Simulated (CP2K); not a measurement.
**PBE0/TZV2P-MOLOPT-PBE0-GTH (core potential) run of GeHF3 (SMILES [F][GeH]([F])[F])**

What is the energy change on altering one bond length of GeHF3 at PBE0/TZV2P-MOLOPT-PBE0-GTH (core potential)? 

Program for the calculation: CP2K 2026.2.

1 further run of the same task is left out (set aside as unsound or not needed).

## (1) The structure to begin with

GeHF3 has 5 atoms, charge 0, and is taken as a singlet. SMILES: `[F][GeH]([F])[F]`. Geometry: relaxed at PBE0-D4/def2-TZVP.

Bond lengths: F1–Ge2 1.707 Å, Ge2–F3 1.707 Å, Ge2–F4 1.707 Å, Ge2–H5 1.516 Å. Angles: F1–Ge2–F3 106.4°, F1–Ge2–F4 106.4°, F3–Ge2–F4 106.4°, F1–Ge2–H5 112.4°, F3–Ge2–H5 112.4°, F4–Ge2–H5 112.4°.

## (2) The energy at PBE0/TZV2P-MOLOPT-PBE0-GTH (core potential)

run.inp reads:

```
&GLOBAL
   PROJECT run
   RUN_TYPE ENERGY
   PRINT_LEVEL MEDIUM
&END

&FORCE_EVAL
   METHOD Quickstep
   &DFT
      BASIS_SET_FILE_NAME BASIS_MOLOPT_UZH
      BASIS_SET_FILE_NAME BASIS_ADMM_UZH
      POTENTIAL_FILE_NAME POTENTIAL_UZH
      &QS
         METHOD GPW
         EPS_DEFAULT 1.0E-10
      &END
      &MGRID
         CUTOFF 400
         REL_CUTOFF 50
         NGRIDS 4
      &END
      &POISSON
         PERIODIC NONE
         POISSON_SOLVER WAVELET
      &END
      &SCF
         SCF_GUESS ATOMIC
         EPS_SCF 1.0E-06
         MAX_SCF 100
         ADDED_MOS 5
         &DIAGONALIZATION
            ALGORITHM STANDARD
         &END
         &MIXING
            METHOD DIRECT_P_MIXING
            ALPHA 0.4
         &END
      &END
      &XC
         &XC_FUNCTIONAL
            &PBE
               SCALE_X 0.75
               SCALE_C 1.0
            &END
         &END
         &HF
            FRACTION 0.25
            &SCREENING
               EPS_SCHWARZ 1.0E-09
            &END
            &MEMORY
               MAX_MEMORY 1050
            &END
         &END
      &END
      &AUXILIARY_DENSITY_MATRIX_METHOD
         ADMM_TYPE ADMMS
         EXCH_CORRECTION_FUNC PBEX
      &END
      &PRINT
         &MOMENTS
            PERIODIC F
            REFERENCE COM
            MAX_MOMENT 1
         &END
         &MO ON
            ENERGIES T
            OCCUPATION_NUMBERS T
            NDIGITS 6
            &EACH
               QS_SCF 0
            &END
            ADD_LAST NUMERIC
         &END
         &HIRSHFELD OFF
         &END
      &END
   &END
   &SUBSYS
      &CELL
         ABC 12.7 12.7 12.7
         PERIODIC NONE
      &END
      &COORD
         F     -0.249800    -0.734100     1.483000
         Ge     0.095600    -0.008700    -0.023300
         F     -0.673100     1.515700    -0.011300
         F     -0.708100    -0.944000    -1.204000
         H      1.585200     0.097300    -0.285700
      &END
      &TOPOLOGY
         &CENTER_COORDINATES
         &END
      &END
      &KIND F
         BASIS_SET ORB TZV2P-MOLOPT-PBE0-GTH-q7
         BASIS_SET AUX_FIT admm-tzp-q7
         POTENTIAL GTH-PBE0-q7
      &END
      &KIND Ge
         BASIS_SET ORB TZV2P-MOLOPT-PBE0-GTH-q4
         BASIS_SET AUX_FIT admm-tzp-q4
         POTENTIAL GTH-PBE0-q4
      &END
      &KIND H
         BASIS_SET ORB TZV2P-MOLOPT-PBE0-GTH-q1
         BASIS_SET AUX_FIT admm-tzp-q1
         POTENTIAL GTH-PBE0-q1
      &END
   &END
&END
```

The run is started by

```sh
$ OMP_NUM_THREADS=1 cp2k.psmp run.inp > run.out
```

The log of the run:

```text
CP2K| version string:                                       CP2K version 2026.2
[...]
 GLOBAL| Method name                                                        CP2K
[...]
 GLOBAL| Run type                                                         ENERGY
[...]
 DFT| Spin restricted Kohn-Sham (RKS) calculation                            RKS
 DFT| Multiplicity                                                             1
[...]
 DFT| Charge                                                                   0
[...]
 FUNCTIONAL| PBE:
 QS| Method:                                                                 GPW
[...]
 QS| Density cutoff [a.u.]:                                                200.0
[...]
 QS| Relative density cutoff [a.u.]:                                        25.0
[...]
                             - Atoms:                                          5
[...]
                             - Spherical basis functions:                    130
[...]
 Number of electrons:                                                         26
[...]
     1 P_Mix/Diag. 0.40E+00    7.1     1.37349080       -74.3673199983 -7.44E+01
[...]
    16 DIIS/Diag.  0.22E-05    5.6     0.00000053       -77.1804922312 -2.32E-12
  *** SCF run converged in    16 steps ***
[...]
  Overlap energy of the core charge distribution:               0.00000113413615
  Self energy of the core charge distribution:               -206.66452096635891
  Core Hamiltonian energy:                                     56.87754122395576
  Hartree energy:                                              88.05706468135777
  Exchange-correlation energy:                                -11.85365397403692
  Hartree-Fock Exchange energy:                                -3.59692433026948
  Total energy:                                               -77.18049223121565
[...]
                     Mulliken Population Analysis
 #  Atom  Element  Kind  Atomic population                           Net charge
       1     F        1          7.488584                             -0.488584
       2     Ge       2          2.537741                              1.462259
       3     F        1          7.488413                             -0.488413
       4     F        1          7.488650                             -0.488650
       5     H        3          0.996611                              0.003389
 # Total charge                             26.000000                  0.000000
[...]
  Dipole moment [Debye]
    X=  0.2611051E+01 Y=  0.1845759E+00 Z= -0.4600962E+00  Total=      2.6576954
 ENERGY| Total FORCE_EVAL ( QS ) energy [hartree]            -77.180492231215652
[...]
```

Wall time 93 s (1 thread of Arm Neoverse V1, shared host); peak memory 1.7 GiB.

## (3) The distorted shape

molecule.inp reads:

```
&GLOBAL
  PROJECT_NAME molecule
  RUN_TYPE ENERGY
  PRINT_LEVEL MEDIUM
&END GLOBAL

&FORCE_EVAL
  METHOD QUICKSTEP
  &DFT
    BASIS_SET_FILE_NAME BASIS_MOLOPT_UZH
    BASIS_SET_FILE_NAME BASIS_ADMM_UZH
    POTENTIAL_FILE_NAME POTENTIAL_UZH
    # Quickstep
    &QS
      METHOD GPW
      EPS_DEFAULT 1.0E-10
    &END QS
    &MGRID
      CUTOFF 400
      REL_CUTOFF 50
      NGRIDS 4
    &END MGRID
    # cluster boundary conditions
    &POISSON
      PERIODIC NONE
      POISSON_SOLVER WAVELET
    &END POISSON
    # SCF settings
    &SCF
      SCF_GUESS ATOMIC
      EPS_SCF 1.0E-06
      MAX_SCF 50
      &OT
        MINIMIZER DIIS
        PRECONDITIONER FULL_ALL
      &END OT
      &OUTER_SCF
        EPS_SCF 1.0E-06
        MAX_SCF 10
      &END OUTER_SCF
    &END SCF
    # functional
    &XC
      &XC_FUNCTIONAL
        &PBE
          SCALE_X 0.75
          SCALE_C 1.0
        &END PBE
      &END XC_FUNCTIONAL
      # exact exchange
      &HF
        FRACTION 0.25
        &SCREENING
          EPS_SCHWARZ 1.0E-09
        &END SCREENING
        &MEMORY
          MAX_MEMORY 1050
        &END MEMORY
      &END HF
    &END XC
    &AUXILIARY_DENSITY_MATRIX_METHOD
      ADMM_TYPE ADMMS
      EXCH_CORRECTION_FUNC PBEX
    &END AUXILIARY_DENSITY_MATRIX_METHOD
    # extra output
    &PRINT
      &MOMENTS
        PERIODIC F
        REFERENCE COM
        MAX_MOMENT 1
      &END MOMENTS
      &MO_CUBES
        NLUMO 5
        NHOMO -1
        WRITE_CUBE F
      &END MO_CUBES
      &HIRSHFELD OFF
      &END HIRSHFELD
    &END PRINT
  &END DFT
  &SUBSYS
    # box in angstrom
    &CELL
      ABC 13.4 13.4 13.4
      PERIODIC NONE
    &END CELL
    &COORD
      UNIT bohr
      F     -0.7984244    -2.0726818     4.2257734
      Ge     0.1806578    -0.0164406    -0.0440306
      F     -1.2719747     2.8642579    -0.0213539
      F     -1.3381151    -1.7839015    -2.2752303
      H      2.9955939     0.1838704    -0.5398948
    &END COORD
    &TOPOLOGY
      &CENTER_COORDINATES
      &END CENTER_COORDINATES
    &END TOPOLOGY
    &KIND F
      BASIS_SET ORB TZV2P-MOLOPT-PBE0-GTH-q7
      BASIS_SET AUX_FIT admm-tzp-q7
      POTENTIAL GTH-PBE0-q7
    &END KIND
    &KIND Ge
      BASIS_SET ORB TZV2P-MOLOPT-PBE0-GTH-q4
      BASIS_SET AUX_FIT admm-tzp-q4
      POTENTIAL GTH-PBE0-q4
    &END KIND
    &KIND H
      BASIS_SET ORB TZV2P-MOLOPT-PBE0-GTH-q1
      BASIS_SET AUX_FIT admm-tzp-q1
      POTENTIAL GTH-PBE0-q1
    &END KIND
  &END SUBSYS
&END FORCE_EVAL
```

The run is started by

```sh
$ OMP_NUM_THREADS=1 cp2k.psmp molecule.inp > molecule.out
```

The log of the run:

```text
CP2K| version string:                                       CP2K version 2026.2
[...]
 GLOBAL| Method name                                                        CP2K
[...]
 GLOBAL| Run type                                                         ENERGY
[...]
 DFT| Spin restricted Kohn-Sham (RKS) calculation                            RKS
 DFT| Multiplicity                                                             1
[...]
 DFT| Charge                                                                   0
[...]
 FUNCTIONAL| PBE:
 QS| Method:                                                                 GPW
[...]
 QS| Density cutoff [a.u.]:                                                200.0
[...]
 QS| Relative density cutoff [a.u.]:                                        25.0
[...]
                             - Atoms:                                          5
[...]
                             - Spherical basis functions:                    130
[...]
 Number of electrons:                                                         26
[...]
     1 OT DIIS     0.15E+00    7.8     0.15558524       -74.8230166489 -7.48E+01
[...]
     6 OT DIIS     0.15E+00    6.5     0.00000032       -77.0612191506 -1.75E-10
  *** SCF run converged in     6 steps ***
[...]
  Overlap energy of the core charge distribution:               0.00000097920199
  Self energy of the core charge distribution:               -206.66452096635891
  Core Hamiltonian energy:                                     56.45769410618494
  Hartree energy:                                              88.42626438409813
  Exchange-correlation energy:                                -11.73618882195503
  Hartree-Fock Exchange energy:                                -3.54446883173323
  Total energy:                                               -77.06121915056212
[...]
                     Mulliken Population Analysis
 #  Atom  Element  Kind  Atomic population                           Net charge
       1     F        1          7.544415                             -0.544415
       2     Ge       2          2.610260                              1.389740
       3     F        1          7.445410                             -0.445410
       4     F        1          7.445601                             -0.445601
       5     H        3          0.954315                              0.045685
 # Total charge                             26.000000                  0.000000
[...]
  Dipole moment [Debye]
    X=  0.3313435E+01 Y=  0.1705449E+01 Z= -0.3615643E+01  Total=      5.1923293
[...]
 WARNING : did not converge in ot_eigensolver
 number of iterations          299  exceeded maximum
 current gradient / target gradient   3.8857194289897135E-004  /    1.0000000000000001E-005
[...]
 HOMO - LUMO gap [eV] :    4.791598
 ENERGY| Total FORCE_EVAL ( QS ) energy [hartree]            -77.061219150562124
[...]
```

Run time: 6.1 min. Hardware: 1 thread of Arm Neoverse V1, shared host; peak memory 1.7 GiB.

## (4) Outcome

Level: PBE0/TZV2P-MOLOPT-PBE0-GTH (core potential).

| quantity | value |
| --- | --- |
| first shape: total energy | -77.18049 Eh |
| first shape: dipole moment | 2.66 D |
| first shape: HOMO energy | -11.47 eV |
| first shape: LUMO energy | -0.74 eV |
| first shape: HOMO–LUMO gap | 10.72 eV |
| distorted shape: total energy | -77.06122 Eh |
| distorted shape: dipole moment | 5.19 D |
| distorted shape: HOMO energy | -9.33 eV |
| distorted shape: LUMO energy | -4.54 eV |
| distorted shape: HOMO–LUMO gap | 4.79 eV |
| energy change with the F1–Ge2 bond stretched from 1.707 to 2.561 Å | 3.246 eV |

What this shows: With the F1–Ge2 bond stretched from 1.707 to 2.561 Å the energy rises by 3.25 eV (313 kJ/mol).
